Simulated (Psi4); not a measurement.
# CuPH4 (Cu(PH3)H) at UPBEh-3c/def2-mSVP (density fitting)

Aim: the energy change on altering one bond length of CuPH4 (Cu(PH3)H) at UPBEh-3c/def2-mSVP (density fitting), from 2 runs. Input form: a QCSchema input.

The results are computed with Psi4 1.11.

3 further runs of the same task are left out: 3 set aside as unsound or not needed.

## (1) The system as given

The species is CuPH4 (6 atoms), meant as a singlet with charge 0. As SMILES, `[H][Cu]<-[PH3]`. The shape comes from GFN2-xTB, which is rough for such elements, and wasn't checked as a minimum.

Bond lengths: Cu1–P2 2.233 Å, P2–H3 1.384 Å, P2–H4 1.384 Å, P2–H5 1.383 Å, Cu1–H6 1.489 Å. Angles: Cu1–P2–H3 121.5°, Cu1–P2–H4 121.4°, Cu1–P2–H5 122.2°, P2–Cu1–H6 179.7°, H3–P2–H4 94.9°, H3–P2–H5 95.0°, H4–P2–H5 94.9°.

## (2) A single-point energy at UPBEh-3c/def2-mSVP (density fitting)

cuh4p.json

```json
{
  "schema_name": "qcschema_input",
  "schema_version": 1,
  "molecule": {
    "schema_name": "qcschema_molecule",
    "schema_version": 2,
    "symbols": ["Cu", "P", "H", "H", "H", "H"],
    "geometry": [0.00459203, 0.02186413, -3.03159314, 0.00389284, 0.00260782, 1.18899678, 1.44548931, -1.70583688, 2.54718074, -2.18903985, -0.42286401, 2.55101688, 0.73943094, 2.0823837, 2.58994524, -0.00436527, 0.02184523, -5.84554651],
    "molecular_charge": 0,
    "molecular_multiplicity": 1
  },
  "driver": "energy",
  "model": {
    "method": "pbeh-3c",
    "basis": "(auto)"
  },
  "keywords": {
    "reference": "uks",
    "scf_type": "df"
  }
}
```

The run is started by

```sh
$ psi4 --qcschema cuh4p.json -n 1 --memory 1600MB
```

stdout:

```text
[...]
  Running in c1 symmetry.
[...]
  Nuclear repulsion =  148.284566533657596
[...]
  Multiplicity = 1
[...]
  Nalpha       = 24
  Nbeta        = 24
[...]
    Number of basis functions: 57
[...]
   @DF-UKS iter   1: -1980.64826038907358   -6.50816e-01   3.69772e-02 ADIIS/DIIS
[...]
   @DF-UKS iter  10: -1982.89556049648172   -7.89896e-09   6.96640e-07 DIIS
[...]
   @S^2 Observed:               -4.263256415E-14
[...]
    Orbital Energies [Eh]
    ---------------------
    Alpha Occupied:
       1A   -324.406456     2A    -77.781339     3A    -39.364260
       4A    -34.471162     5A    -34.467305     6A    -34.467291
       7A     -6.864388     8A     -4.955151     9A     -4.955149
      10A     -4.952031    11A     -4.488266    12A     -2.938691
      13A     -2.928031    14A     -2.928011    15A     -0.781237
      16A     -0.493298    17A     -0.492960    18A     -0.439215
      19A     -0.332175    20A     -0.332169    21A     -0.327644
      22A     -0.327419    23A     -0.327416    24A     -0.246731
    Alpha Virtual:
      25A      0.013820    26A      0.013860    27A      0.050820
[...]
  @DF-UKS Final Energy: -1982.89556049648172
   => Energetics <=
    Nuclear Repulsion Energy =            148.2845665336575962
    One-Electron Energy =               -3057.2415046384812740
    Two-Electron Energy =                 979.3489609449463842
    DFT Exchange-Correlation Energy =     -53.2980793568474880
    Empirical Dispersion Energy =           0.0104960202429757
    VV10 Nonlocal Energy =                  0.0000000000000000
    Total Energy =                      -1982.8955604964817212
[...]
 Multipole Moments:
 ------------------------------------------------------------------------------------
     Multipole            Electronic (a.u.)      Nuclear  (a.u.)        Total (a.u.)
 ------------------------------------------------------------------------------------
 L = 1.  Multiply by 2.5417464519 to convert [e a0] to [Debye]
 Dipole X            :          0.0165845           -0.0134622            0.0031222
 Dipole Y            :          0.0469901           -0.0531562           -0.0061661
 Dipole Z            :         -4.0091341            6.3051960            2.2960620
 Magnitude           :                                                    2.2960724
[...]
```

The result, in JSON:

```text
{
 "driver": "energy",
 "model": {
  "method": "pbeh-3c",
  "basis": "(auto)"
 },
 "success": true,
 "return_result": -1982.8955604964817,
 "properties": {
  "calcinfo_nbasis": 57,
  "calcinfo_nmo": 57,
  "calcinfo_nalpha": 24,
  "calcinfo_nbeta": 24,
  "calcinfo_natom": 6,
  "nuclear_repulsion_energy": 148.2845665336576,
  "return_energy": -1982.8955604964817,
  "scf_one_electron_energy": -3057.2415046384813,
  "scf_two_electron_energy": 979.3489609449464,
  "scf_xc_energy": -53.29807935684749,
  "scf_dispersion_correction_energy": 0.010496020242975737,
  "scf_dipole_moment": [0.003122238337087316, -0.006166128682510118, 2.2960619567992486],
  "scf_total_energy": -1982.8955604964817,
  "scf_iterations": 10
 }
}
```

Wall time 5.7 s (1 thread of INTEL XEON PLATINUM 8581C at 2.10GHz (Emerald Rapids), shared host); peak memory 0.4 GiB.

## (3) The distorted shape

input.json

```json
{
  "schema_name": "qcschema_input",
  "schema_version": 1,
  "molecule": {
    "schema_name": "qcschema_molecule",
    "schema_version": 2,
    "symbols": ["Cu", "P", "H", "H", "H", "H"],
    "geometry": [0.44319369, 0.10696228, -3.3040066, 0.44249449, 0.08770597, 0.91658331, 1.88409096, -1.62073873, 2.27476727, -2.18903985, -0.42286401, 2.55101688, 1.17803259, 2.16748185, 2.31753177, 0.43423639, 0.10694338, -6.11795998],
    "molecular_charge": 0,
    "molecular_multiplicity": 1,
    "fix_symmetry": "c1"
  },
  "driver": "energy",
  "model": {
    "method": "pbeh-3c",
    "basis": "(auto)"
  },
  "keywords": {
    "reference": "uks",
    "scf_type": "df",
    "guess_mix": true
  }
}
```

The run is started by

```sh
$ psi4 --qcschema input.json -n 1 --memory 1600MB
```

stdout:

```text
[...]
  Running in c1 symmetry.
[...]
  Nuclear repulsion =  146.955845574109588
[...]
  Multiplicity = 1
[...]
  Nalpha       = 24
  Nbeta        = 24
[...]
    Number of basis functions: 57
[...]
   @DF-UKS iter   1: -1980.59433031815502   -7.08577e-01   3.71005e-02 DIIS/ADIIS
[...]
   @DF-UKS iter  13: -1982.87726859958184   -2.85063e-08   9.68920e-07 DIIS
[...]
   @S^2 Observed:                4.618044613E-09
[...]
    Orbital Energies [Eh]
    ---------------------
    Alpha Occupied:
       1A   -324.409068     2A    -77.798704     3A    -39.366849
       4A    -34.473770     5A    -34.469953     6A    -34.469806
       7A     -6.876383     8A     -4.967429     9A     -4.967184
      10A     -4.964206    11A     -4.490849    12A     -2.941320
      13A     -2.930646    14A     -2.930467    15A     -0.766128
      16A     -0.494663    17A     -0.461825    18A     -0.434960
      19A     -0.334686    20A     -0.333572    21A     -0.329908
      22A     -0.329876    23A     -0.329728    24A     -0.248637
    Alpha Virtual:
      25A     -0.023494    26A      0.013624    27A      0.047239
[...]
  @DF-UKS Final Energy: -1982.87726859958184
   => Energetics <=
    Nuclear Repulsion Energy =            146.9558455741095884
    One-Electron Energy =               -3054.4723679625321893
    Two-Electron Energy =                 977.8855124796349401
    DFT Exchange-Correlation Energy =     -53.2570659277268064
    Empirical Dispersion Energy =           0.0108072369327975
    VV10 Nonlocal Energy =                  0.0000000000000000
    Total Energy =                      -1982.8772685995818392
[...]
 Multipole Moments:
 ------------------------------------------------------------------------------------
     Multipole            Electronic (a.u.)      Nuclear  (a.u.)        Total (a.u.)
 ------------------------------------------------------------------------------------
 L = 1.  Multiply by 2.5417464519 to convert [e a0] to [Debye]
 Dipole X            :          0.2958349           -0.2354131            0.0604217
 Dipole Y            :          0.1009742           -0.0962195            0.0047547
 Dipole Z            :         -4.1970279            6.4430487            2.2460208
 Magnitude           :                                                    2.2468384
[...]
```

The result, in JSON:

```text
{
 "driver": "energy",
 "model": {
  "method": "pbeh-3c",
  "basis": "(auto)"
 },
 "success": true,
 "return_result": -1982.8772685995818,
 "properties": {
  "calcinfo_nbasis": 57,
  "calcinfo_nmo": 57,
  "calcinfo_nalpha": 24,
  "calcinfo_nbeta": 24,
  "calcinfo_natom": 6,
  "nuclear_repulsion_energy": 146.9558455741096,
  "return_energy": -1982.8772685995818,
  "scf_one_electron_energy": -3054.472367962532,
  "scf_two_electron_energy": 977.8855124796349,
  "scf_xc_energy": -53.257065927726806,
  "scf_dispersion_correction_energy": 0.010807236932797455,
  "scf_dipole_moment": [0.06042172018083322, 0.004754741498355974, 2.246020831307871],
  "scf_total_energy": -1982.8772685995818,
  "scf_iterations": 13
 }
}
```

Wall time 7.2 s (1 thread of INTEL XEON PLATINUM 8581C at 2.10GHz (Emerald Rapids), shared host); peak memory 0.39 GiB.

## (4) Outcome

Level: UPBEh-3c/def2-mSVP (density fitting).

```
                                                         quantity           value
                                        first shape: total energy  -1982.89556 Eh
                                       first shape: dipole moment          5.84 D
                                         first shape: HOMO energy        -6.71 eV
                                         first shape: LUMO energy         0.38 eV
                                       first shape: HOMO–LUMO gap         7.09 eV
                                    distorted shape: total energy  -1982.87727 Eh
                                   distorted shape: dipole moment          5.71 D
                                     distorted shape: HOMO energy        -6.77 eV
                                     distorted shape: LUMO energy        -0.64 eV
                                   distorted shape: HOMO–LUMO gap         6.13 eV
energy change with the P2–H4 bond stretched from 1.384 to 1.661 Å        0.498 eV
```

**Reading.** With the P2–H4 bond stretched from 1.384 to 1.661 Å the energy rises by 0.50 eV (48.0 kJ/mol). The first shape isn't relaxed at this level, so the change isn't measured from a minimum.
